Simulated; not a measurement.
**CH6GeN: atomisation energy in Python**

How much energy holds CH6GeN together? Wanted for CH6GeN: an atomisation energy.

All numbers are computed with the Python package of the program. Level of theory: B3LYP/6-31G*.

## Step 1: Starting point

Bond lengths: C1–Ge2 1.878 Å, Ge2–N3 1.860 Å, C1–H4 1.065 Å, C1–H5 1.145 Å, C1–H6 1.150 Å, Ge2–H7 1.559 Å, N3–H8 1.103 Å, N3–H9 1.080 Å. Angles: C1–Ge2–N3 108.4°, C1–Ge2–H7 109.9°, N3–Ge2–H7 109.9°, Ge2–C1–H4 111.3°, Ge2–C1–H5 112.2°, Ge2–C1–H6 112.2°, H4–C1–H5 105.7°, H4–C1–H6 109.9°, H5–C1–H6 105.2°, Ge2–N3–H8 103.5°, Ge2–N3–H9 107.2°, H8–N3–H9 103.8°.

The script holds or builds the structure itself.

## Step 2: The code

tae_ch6gen.py

```python
"""Atomisation energy of CH6GeN at the given geometry."""

from collections import Counter

import dft
from ase import Atoms


def energy_of(molecule, charge=0, unpaired=0):
    calc = (
        molecule.calculation()
        .basis(gaussian="6-31G*")
        .functional("b3lyp")
    )
    if charge:
        calc = calc.charge(charge)
    if unpaired:
        calc = calc.spin("collinear", total=unpaired)
    return calc.run(threads=1, pin="off").report["free_energy_ev"]


def main() -> None:
    atoms = Atoms(["C", "Ge", "N", "H", "H", "H", "H", "H", "H"], positions=[
        (-0.7201, 0.8912, -0.7154),
        (0.8309, 0.0511, -0.0707),
        (0.322, -1.2814, 1.1236),
        (-1.3433, 0.2035, -1.2379),
        (-0.4823, 1.7241, -1.4643),
        (-1.3181, 1.4025, 0.1235),
        (1.6264, -0.5747, -1.257),
        (1.2827, -1.6717, 1.4981),
        (-0.1098, -0.7908, 1.983),
    ])
    mol = dft.Crystal.molecule_from_ase(atoms)

    # unpaired electrons of the ground-state atoms
    unpaired = {"C": 2, "Ge": 2, "N": 3, "H": 1}
    counts = Counter(site.symbol for site in mol.cartesian_sites)
    atom_energy = {s: energy_of(dft.Crystal.molecule().atom(s, (0, 0, 0)), 0, unpaired[s]) for s in counts}
    whole = energy_of(mol, 0, 1)
    for s, e in atom_energy.items():
        print(f"{s:2s} x{counts[s]}  {e:14.5f} eV")
    print(f"CH6GeN: {whole:.5f} eV")
    split = sum(counts[s] * e for s, e in atom_energy.items()) - whole
    print(f"atomisation energy (no zero-point term): {96.485332 * split:.1f} kJ/mol, {split / sum(counts.values()):.3f} eV an atom")


if __name__ == "__main__":
    main()
```

## Step 3: What the engine is handed

The engine receives this input (first run):

```yaml
crystal:
  periodic: [false, false, false]
  atoms:
    - { symbol: C, position_ang: [0.0, 0.0, 0.0] }
basis:
  gaussian:
    orbitals: "6-31G*"
hamiltonian:
  xc: b3lyp
magnetization:
  spin_polarized: true
  initial_magnetization: 2.0
```

## Step 4: Running it

Command:

```
python tae_ch6gen.py
```

Standard output:

```text
C  x1     -1029.84974 eV
Ge x1    -56509.65338 eV
N  x1     -1485.31962 eV
H  x6       -13.61312 eV
CH6GeN: -59135.51227 eV
atomisation energy (no zero-point term): 2799.1 kJ/mol, 3.223 eV an atom
```

Run time: 5.9 s. Hardware: 1 thread of Arm Neoverse V1, shared host; peak memory 0.27 GiB.

## Step 5: What changed from run to run

The engine's inputs for some of the other runs:

Run 2, against run 1:

```diff
@@ -4 +4 @@
-    - { symbol: C, position_ang: [0.0, 0.0, 0.0] }
+    - { symbol: Ge, position_ang: [0.0, 0.0, 0.0] }
```

Run 4, against run 1:

```diff
@@ -4 +4 @@
-    - { symbol: C, position_ang: [0.0, 0.0, 0.0] }
+    - { symbol: H, position_ang: [0.0, 0.0, 0.0] }
@@ -12 +12 @@
-  initial_magnetization: 2.0
+  initial_magnetization: 1.0
```

Run 5, against run 1:

```diff
@@ -4 +4,9 @@
-    - { symbol: C, position_ang: [0.0, 0.0, 0.0] }
+    - { symbol: C, position_ang: [-0.7201, 0.8912, -0.7154] }
+    - { symbol: Ge, position_ang: [0.8309, 0.0511, -0.0707] }
+    - { symbol: "N", position_ang: [0.322, -1.2814, 1.1236] }
+    - { symbol: H, position_ang: [-1.3433, 0.2035, -1.2379] }
+    - { symbol: H, position_ang: [-0.4823, 1.7241, -1.4643] }
+    - { symbol: H, position_ang: [-1.3181, 1.4025, 0.1235] }
+    - { symbol: H, position_ang: [1.6264, -0.5747, -1.257] }
+    - { symbol: H, position_ang: [1.2827, -1.6717, 1.4981] }
+    - { symbol: H, position_ang: [-0.1098, -0.7908, 1.983] }
@@ -12 +20 @@
-  initial_magnetization: 2.0
+  initial_magnetization: 1.0
```

## Step 6: Run by run

The 5 runs, in the order started:

```
run  system  unpaired or total moment  energy (eV)  <S²>  SCF cycles  CPU time (s)
  1       C                         2   -1029.8497  2.00          10          0.12
  2      Ge                         2  -56509.6534  2.00          22          0.78
  3       N                         3   -1485.3196  3.75          11          0.12
  4       H                         1     -13.6131  0.75           8          0.05
  5  CH6GeN                         1  -59135.5123  0.75          19           4.4
```

Totals carry meaning only in balanced differences at one level of theory.

## Step 7: What came out

| quantity | value |
| --- | --- |
| atomisation energy, no zero point | 2799.1 kJ/mol |
| runs compared | 5 |

Zero-point motion and spin-orbit terms of the atoms are left out, and both would lower it. 2799.1 kJ/mol from the electronic energies, without the zero-point term. The geometry is a force-field or estimated start, not a minimum of this method, and the basis set is short of its limit. All parts are taken at fixed geometry, without zero-point energy. The run takes the species as open-shell (spin multiplicity 2), which needn't be its ground state. b3lyp holds the VWN-RPA fit, as in Gaussian; the form of ORCA and Turbomole is b3lyp5.
